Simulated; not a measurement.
**LaHgAu at fixed geometry**

Method: DFT, PBE, no spin polarisation, plane waves, PAW.

### Step 1. The system as given

Cell: a = 7.716 Å, b = 7.985 Å, c = 4.357 Å, α = 91.57°, β = 91.99°, γ = 119.35°. First neighbours, in Å of the first eight atoms: Au1: 1 Hg at 2.06; Hg2: 1 Au at 2.14; Hg3: 1 Au at 2.06; Hg4: 2 Au at 2.87 to 3.05; Au5: 1 Hg at 2.14; Au6: 3 Hg at 2.88 to 3.13, 4 La at 3.07 to 3.30; La7: 2 Hg at 2.75 to 2.97, 2 Au at 2.76 to 2.79; La8: 5 Au at 3.09 to 3.52, 3 Hg at 3.42 to 3.53.

Structure file:

```
CELL_PARAMETERS angstrom
7.71467 -0.03370 -0.13540
-3.88652 6.97491 -0.10653
-0.07561 -0.11235 4.35473
ATOMIC_POSITIONS crystal
Au 0.01516 0.99108 0.37245
Hg 0.29286 0.97781 0.05952
Hg 0.77385 0.77777 0.11968
Hg 0.98990 0.26288 0.98068
Au 0.35152 0.74291 0.01249
Au 0.64239 0.34346 0.98543
La 0.53419 0.98132 0.54072
La 0.38233 0.41953 0.51613
La 0.94296 0.62972 0.48081
```

It is a restart: the density comes from an earlier run on this cell.

### Step 2. Self-consistent run

File input.yaml:

```yaml
crystal:
  lattice:
    - [7.714675, -0.033695, -0.135398]
    - [-3.886518, 6.97491, -0.106528]
    - [-0.07561, -0.112345, 4.354733]
  atoms:
    - { symbol: Au, position: [0.015161, 0.991076, 0.372448] }
    - { symbol: Hg, position: [0.29286, 0.977814, 0.059516] }
    - { symbol: Hg, position: [0.773854, 0.777767, 0.119682] }
    - { symbol: Hg, position: [0.989896, 0.262881, 0.980679] }
    - { symbol: Au, position: [0.351524, 0.742909, 0.012486] }
    - { symbol: Au, position: [0.642394, 0.343458, 0.985429] }
    - { symbol: La, position: [0.534193, 0.981323, 0.540718] }
    - { symbol: La, position: [0.382334, 0.419532, 0.51613] }
    - { symbol: La, position: [0.942962, 0.629719, 0.480806] }
kpoints:
  mp_grid: { grid: [3, 3, 4], shift: [0.0, 0.0, 0.5] }
magnetization:
  spin_polarized: false
scf:
  occupations: { method: fermi_dirac }
  lower_state_search: "off"
  max_iter: 200
hamiltonian:
  pseudopotentials: { kind: paw }
  xc: pbe
basis:
  ecutwfc: 420
  fft_grid_basis: typed
output:
  forces: true
  stress: true
  eigenvalues: true
  bader: true
  populations: true
  elf: true
  write_potential: true
  volumetric_format: npy
  dos:
    e_range: [-12, 8]
    de: 0.05
    projected: { site_lists: { Au: [Au], Hg: [Hg], La: [La] } }
checkpoint:
  read: saved_state
```

What time and memory should one allow on 2 threads of an Arm CPU, shared host?

About 2.1 min, with a peak of 0.75 GiB.
